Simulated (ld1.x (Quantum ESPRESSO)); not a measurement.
**Nd: related potentials compared**

Aim: generate and test one potential in full, then change a few of its settings and see what happens to hardness, ghosts and transferability.

Method: ld1.x (Quantum ESPRESSO) 7.5, PBE, scalar-relativistic.

3 further runs of the same task are left out: 2 that didn't finish, 1 set aside as unsound or not needed.

### 1 The atom and the settings

Typed settings, in words:

* element: neodymium (Nd, Z = 60)
* type: ultrasoft
* frozen core: [Kr] 4d10 4f3
* valence charge: 11
* reference configuration: 5s2 5p6 5d1 6s1 6p0 (charge +1)
* partial waves: 5s (bound): rcut 2.05, rcutus 2.80 bohr; 6s (bound): rcut 2.05, rcutus 2.80 bohr; 5p (bound): rcut 2.35, rcutus 3.20 bohr; 6p (bound, empty): rcut 2.35, rcutus 3.20 bohr; 5d (bound): rcut 1.65, rcutus 2.10 bohr; 5d channel at 0.45 Ry: rcut 1.65, rcutus 2.10 bohr
* local potential: all-electron potential smoothed inside 2.15 bohr (lloc = -1)
* core correction: a·sin(br)/r model core inside 1.80 bohr
* augmentation charge: PSQ, inside the norm-conserving radii

The outer shells as boxes (Hund's rule for the drawing; the calculation is spin-unpolarised):

```
[Kr] core
4d [↑↓][↑↓][↑↓][↑↓][↑↓]
4f [↑ ][↑ ][↑ ][  ][  ][  ][  ]
5s [↑↓]
5p [↑↓][↑↓][↑↓]
5d [↑ ][  ][  ][  ][  ]
6s [↑ ]
6p [  ][  ][  ]
```

An earlier all-electron run gives the scale for the radii.

All-electron outer shells of the reference configuration (PBE, scalar-relativistic, ld1.x):

| shell | level (eV) | outermost node (bohr) | outermost maximum (bohr) |
| --- | --- | --- | --- |
| 4d | -129.20 | 0.29 | 0.62 |
| 5s | -49.76 | 0.72 | 1.31 |
| 5p | -30.73 | 0.77 | 1.48 |
| 4f | -12.96 | – | 0.65 |
| 6s | -8.76 | 1.73 | 3.42 |
| 5d | -8.57 | 0.87 | 2.05 |
| 6p | -5.56 | 2.04 | 4.29 |

### 2 Generation of the first potential

Contents of Nd.in:

```
 &input
   title='Nd', zed=60., rel=1, dft='PBE', iswitch=3,
   config='[Xe] 4f3 5d1 6s1 6p0',
   nld=3, rlderiv=3.50, eminld=-6.0, emaxld=5.0, deld=0.02
 /
 &inputp
   pseudotype=3, tm=.true., lloc=-1, rcloc=2.15,
   nlcc=.true., rcore=1.80,
   which_augfun='PSQ', rmatch_augfun_nc=.true.,
   file_pseudopw='Nd.UPF', file_wfcaegen='ae.wfc', file_wfcncgen='nc.wfc', file_beta='beta', file_chi='chi', file_wfcusgen='us.wfc'
 /
6
5S  1  0   2.00   0.00  2.05  2.80  0.0
6S  2  0   1.00   0.00  2.05  2.80  0.0
5P  2  1   6.00   0.00  2.35  3.20  0.0
6P  3  1   0.00   0.00  2.35  3.20  0.0
5D  3  2   1.00   0.00  1.65  2.10  0.0
5D  3  2   0.00   0.45  1.65  2.10  0.0
 &test
   configts(1)='5s2 5p6 5d1 6s1 6p0'
 /
```

Run with:

```console
$ ld1.x < Nd.in > Nd.out
```

Output in Nd.out (without the banner and most projector matrices):

```text
     Program LD1 v.7.5
     --------------------------- All-electron run ----------------------------

     Nd
     scalar relativistic calculation

     atomic number is 60.00
     dft =PBE   lsd =0 sic =0 latt =0  beta=0.20 tr2=1.0E-14
     Exchange-correlation= PBE
                           (   1   4   3   4   0   0   0)
     mesh =1257 r(mesh) = 100.04854 a.u. xmin = -7.00 dx = 0.01250
     1 Ry =  13.60569312 eV, c = 137.03599908

     n l     nl                  e(Ry)          e(Ha)          e(eV)
     1 0     1S 1( 2.00)     -3191.0067     -1595.5034    -43415.8580
     2 0     2S 1( 2.00)      -516.9040      -258.4520     -7032.8372
     2 1     2P 1( 6.00)      -462.1491      -231.0745     -6287.8583
     3 0     3S 1( 2.00)      -112.9347       -56.4673     -1536.5544
     3 1     3P 1( 6.00)       -95.6698       -47.8349     -1301.6538
     4 0     4S 1( 2.00)       -23.2172       -11.6086      -315.8860
     4 1     4P 1( 6.00)       -17.5518        -8.7759      -238.8044
     3 2     3D 1(10.00)       -71.7247       -35.8623      -975.8637
     5 0     5S 1( 2.00)        -3.6576        -1.8288       -49.7646
     5 1     5P 1( 6.00)        -2.2583        -1.1291       -30.7253
     4 2     4D 1(10.00)        -9.4960        -4.7480      -129.1996
     4 3     4F 1( 3.00)        -0.9529        -0.4764       -12.9643
     5 2     5D 1( 1.00)        -0.6300        -0.3150        -8.5719
     6 0     6S 1( 1.00)        -0.6438        -0.3219        -8.7598
     6 1     6P 1( 0.00)        -0.4085        -0.2042        -5.5577

     final scf error:  5.2E-15 reached in  28 iterations

     Etot =  -19247.380659 Ry,   -9623.690329 Ha, -261873.954664 eV

     Ekin =   20486.756591 Ry,   10243.378296 Ha,  278736.523264 eV
     Encl =  -46696.483074 Ry,  -23348.241537 Ha, -635338.018630 eV
     Eh   =    7405.663824 Ry,    3702.831912 Ha,  100759.189359 eV
     Exc  =    -443.317999 Ry,    -221.659000 Ha,   -6031.648657 eV

     normalization and overlap integrals

     s(1S/1S) =  1.000000  <r> =   0.0236  <r2> =    0.0008  r(max) =   0.0151
     s(2S/2S) =  1.000000  <r> =   0.1010  <r2> =    0.0120  r(max) =   0.0857
     s(2P/2P) =  1.000000  <r> =   0.0888  <r2> =    0.0096  r(max) =   0.0693
     s(3S/3S) =  1.000000  <r> =   0.2663  <r2> =    0.0810  r(max) =   0.2449
     s(3P/3P) =  1.000000  <r> =   0.2645  <r2> =    0.0811  r(max) =   0.2389
     s(4S/4S) =  1.000000  <r> =   0.6063  <r2> =    0.4146  r(max) =   0.5659
     s(4P/4P) =  1.000000  <r> =   0.6415  <r2> =    0.4678  r(max) =   0.5875
     s(3D/3D) =  1.000000  <r> =   0.2418  <r2> =    0.0688  r(max) =   0.1956
     s(5S/5S) =  1.000000  <r> =   1.4478  <r2> =    2.3548  r(max) =   1.3076
     s(5P/5P) =  1.000000  <r> =   1.6801  <r2> =    3.1984  r(max) =   1.4816
     s(4D/4D) =  1.000000  <r> =   0.7031  <r2> =    0.5732  r(max) =   0.6176
     s(4F/4F) =  1.000000  <r> =   0.9962  <r2> =    1.3038  r(max) =   0.6493
     s(5D/5D) =  1.000000  <r> =   2.6445  <r2> =    8.2680  r(max) =   2.0506
     s(6S/6S) =  1.000000  <r> =   3.8660  <r2> =   16.7707  r(max) =   3.4235
     s(6P/6P) =  1.000000  <r> =   4.8767  <r2> =   26.7109  r(max) =   4.2873

     ------------------------ End of All-electron run ------------------------

     --------------------- Generating US pseudopotential ---------------------

      Generating local potential from pseudized AE potential:
      Matching radius rcloc =   2.1500

      Local pseudo, rcloc= 2.129 Estimated cut-off energy=     5.37 Ry

      Computing core charge for nlcc:

       r > 1.81 : true rho core
       r < 1.81 : rho core = a sin(br)/r    a=   0.74  b=   1.49

      Integrated core pseudo-charge :   1.23
      Wfc-us  5S rcutus= 2.803  Estimated cut-off energy=     7.39 Ry
      Wfc-us  6S rcutus= 2.803  Estimated cut-off energy=    15.11 Ry
      Wfc-us  5P rcutus= 3.176  Estimated cut-off energy=     8.77 Ry
      Wfc-us  6P rcutus= 3.176  Estimated cut-off energy=    16.51 Ry
      Wfc-us  5D rcutus= 2.076  Estimated cut-off energy=    25.75 Ry
      Wfc-us  5D rcutus= 2.076  Estimated cut-off energy=    28.08 Ry

     Q pseudized with Bessel functions
     Expected ecutrho=     145.7595 due to l1=  2   l2=  2

     ------------------- End of pseudopotential generation -------------------

     [... the all-electron block is printed once more ...]


     Computing logarithmic derivative in   3.48834
     Computing logarithmic derivative in   3.48834
     Computing the partial wave expansion
     R is outside the sphere for l=    0 j= 0.00
     R is outside the sphere for l=    0 j= 0.00
     R is outside the sphere for l=    1 j= 0.00
     R is outside the sphere for l=    1 j= 0.00
     R is outside the sphere for l=    2 j= 0.00
     R is outside the sphere for l=    2 j= 0.00

     ---------------------- Testing the pseudopotential ----------------------

     Nd
     scalar relativistic calculation

     atomic number is 60.00   valence charge is 11.00
     dft =PBE   lsd =0 sic =0 latt =0  beta=0.20 tr2=1.0E-14
     mesh =1257 r(mesh) = 100.04854 xmin = -7.00 dx = 0.01250

     n l     nl             e AE (Ry)        e PS (Ry)    De AE-PS (Ry)
     1 0     5S   1( 2.00)       -3.65763       -3.65762       -0.00001
     2 1     5P   1( 6.00)       -2.25827       -2.25826       -0.00001
     3 2     5D   1( 1.00)       -0.63002       -0.63001       -0.00001
     2 0     6S   1( 1.00)       -0.64383       -0.64383       -0.00000
     3 1     6P   1( 0.00)       -0.40848       -0.40848       -0.00000

     eps = 7.0E-15  iter =  7

     Etot =  -19247.380659 Ry,   -9623.690329 Ha, -261873.954664 eV
     Etotps =   -68.795900 Ry,     -34.397950 Ha,    -936.015902 eV

     Ekin =      11.972269 Ry,       5.986135 Ha,     162.891019 eV
     Encl =    -130.547904 Ry,     -65.273952 Ha,   -1776.194725 eV
     Ehrt =      47.984681 Ry,      23.992340 Ha,     652.864839 eV
     Ecxc =      -9.918032 Ry,      -4.959016 Ha,    -134.941706 eV
     (Ecc =      -0.708607 Ry,      -0.354304 Ha,      -9.641092 eV)
     Epseu=      11.713087 Ry,       5.856544 Ha,     159.364672 eV

     ---------------------- End of pseudopotential test ----------------------
```

It took 1.2 s on 1 thread, shared host. (Generation and the later configuration tests together.)

All-electron and pseudo partial waves u(r) = r·R(r), from the program's wave files:

```tsv
r (bohr)	6p AE	6p PS
0.160	0.0849	0.0331
0.320	-0.0232	0.1267
0.480	-0.1436	0.2652
0.640	-0.0868	0.4255
0.800	0.0408	0.5812
0.960	0.1543	0.7074
1.120	0.2230	0.7841
1.280	0.2449	0.8002
1.440	0.2287	0.7540
1.600	0.1851	0.6531
1.760	0.1243	0.5124
1.920	0.0542	0.3504
2.080	-0.0192	0.1857
2.240	-0.0918	0.0340
2.400	-0.1609	-0.0947
2.560	-0.2249	-0.1968
2.720	-0.2826	-0.2742
2.880	-0.3338	-0.3326
3.040	-0.3783	-0.3783
3.200	-0.4161	-0.4161
3.360	-0.4475	-0.4475
3.520	-0.4728	-0.4728
3.680	-0.4924	-0.4924
3.840	-0.5066	-0.5066
4.000	-0.5160	-0.5160
4.160	-0.5209	-0.5209
```

### 3 Testing the new file in other configurations

Contents of Nd.test.in:

```
 &input
   title='Nd', zed=60., rel=1, dft='PBE', iswitch=2,
   config='[Xe] 4f3 5d1 6s1 6p0'
 /
 &test
   file_pseudo='Nd.UPF', nconf=8,
   configts(1)='5s2 5p6 5d1 6s1 6p0',
   configts(2)='5s2 5p6 5d1 6s2 6p0',
   configts(3)='5s2 5p6 5d1 6s0 6p0',
   configts(4)='5s2 5p6 5d0 6s0 6p0',
   configts(5)='5s1 5p6 5d1 6s2 6p0',
   configts(6)='5s2 5p6 5d0 6s2 6p1',
   configts(7)='5s2 5p6 5d1 6s0 6p2',
   configts(8)='5s2 5p6 5d1.5 6s1.5 6p0'
 /
```

Run with:

```console
$ ld1.x < Nd.test.in > Nd.test.out
```

Nd.test.out, the pseudopotential blocks:

```text
     ---------------------- Testing the pseudopotential ----------------------

     Nd
     scalar relativistic calculation

     atomic number is 60.00   valence charge is 11.00
     dft =PBE   lsd =0 sic =0 latt =0  beta=0.20 tr2=1.0E-14
     mesh =1257 r(mesh) = 100.04854 xmin = -7.00 dx = 0.01250

     n l     nl             e AE (Ry)        e PS (Ry)    De AE-PS (Ry)
     1 0     5S   1( 2.00)       -3.65763       -3.65762       -0.00001
     2 1     5P   1( 6.00)       -2.25827       -2.25826       -0.00001
     3 2     5D   1( 1.00)       -0.63002       -0.63001       -0.00001
     2 0     6S   1( 1.00)       -0.64383       -0.64383       -0.00000
     3 1     6P   1( 0.00)       -0.40848       -0.40848       -0.00000

     eps = 6.8E-15  iter =  7

     Etot =  -19247.380659 Ry,   -9623.690329 Ha, -261873.954664 eV
     Etotps =   -68.795900 Ry,     -34.397950 Ha,    -936.015902 eV

     Ekin =      11.972269 Ry,       5.986135 Ha,     162.891019 eV
     Encl =    -130.547904 Ry,     -65.273952 Ha,   -1776.194725 eV
     Ehrt =      47.984681 Ry,      23.992340 Ha,     652.864839 eV
     Ecxc =      -9.918032 Ry,      -4.959016 Ha,    -134.941706 eV
     (Ecc =      -0.708607 Ry,      -0.354304 Ha,      -9.641092 eV)
     Epseu=      11.713087 Ry,       5.856544 Ha,     159.364672 eV

     ---------------------- End of pseudopotential test ----------------------
```

7 tests gave no usable energy difference (5s2 5p6 5d1 6s2 6p0; 5s2 5p6 5d1 6s0 6p0; 5s2 5p6 5d0 6s0 6p0; 5s1 5p6 5d1 6s2 6p0; others); the test run stopped with "negative rho".

### 4 Scattering by logarithmic derivatives

Taken from the files of the generation run. The phase is arctan(r·u′/u) with u = r·R, unwrapped, with energies in Ry. A pole is an energy at which the radial function vanishes at the test radius. The pseudo phase is shifted by a multiple of π to meet the all-electron one at the reference energy. Levels narrower than the energy grid can be missing from the poles. Left out: p, where the overlap operator is not positive , so their phases aren't trusted. The last column is the largest difference on the grid between −1 and +1 Ry.

| channel | radius (bohr) | reference (Ry) | poles AE | poles PS | window around the reference with phases within 0.05 rad (Ry) | largest difference near zero (rad) |
| --- | --- | --- | --- | --- | --- | --- |
| s | 3.49 | -0.64 | -3.64, 0.85 | -3.64, 0.86 | below 2.8 | 0.001 |
| d | 3.49 | -0.63 | -0.26, 3.53 | -0.26, 3.52 | the whole range | 0.000 |

Phases (rad) along the scan:

```tsv
E (Ry)	s AE	s PS	d AE	d PS
-6.00	1.440	1.440	1.448	1.448
-5.48	1.433	1.433	1.441	1.441
-4.96	1.423	1.423	1.434	1.434
-4.44	1.409	1.409	1.425	1.425
-3.92	1.382	1.383	1.414	1.414
-3.40	-1.739	-1.739	1.399	1.399
-2.88	-1.776	-1.776	1.380	1.380
-2.36	-1.816	-1.816	1.352	1.352
-1.84	-1.883	-1.883	1.304	1.304
-1.32	-2.035	-2.034	1.190	1.190
-0.80	-2.671	-2.671	0.236	0.236
-0.28	-4.224	-4.224	-1.558	-1.558
0.24	-4.578	-4.577	-1.760	-1.760
0.76	-4.697	-4.696	-1.976	-1.977
1.28	-4.771	-4.768	-2.839	-2.840
1.80	-4.839	-4.834	-4.250	-4.251
2.32	-4.935	-4.922	-4.533	-4.534
2.84	-5.161	-5.110	-4.637	-4.638
3.36	-6.326	-5.959	-4.697	-4.698
3.88	-7.451	-7.353	-4.743	-4.744
4.40	-7.666	-7.633	-4.788	-4.791
4.92	-7.750	-7.732	-4.846	-4.853
```

### 5 Cutoff and ghost test in a Bessel basis

A separate test, outside the generator: the pseudo-atom's Hamiltonian at the reference potential is diagonalised in spherical Bessel functions j_l(qr) that vanish at 20 bohr, with q² up to the cutoff.

No cutoffs are read. The overlap operator is not positive in p (lowest eigenvalue -0.334), so the test is not defined there. The ghost test is not conclusive.

(Part 1 of 3 ends here.)
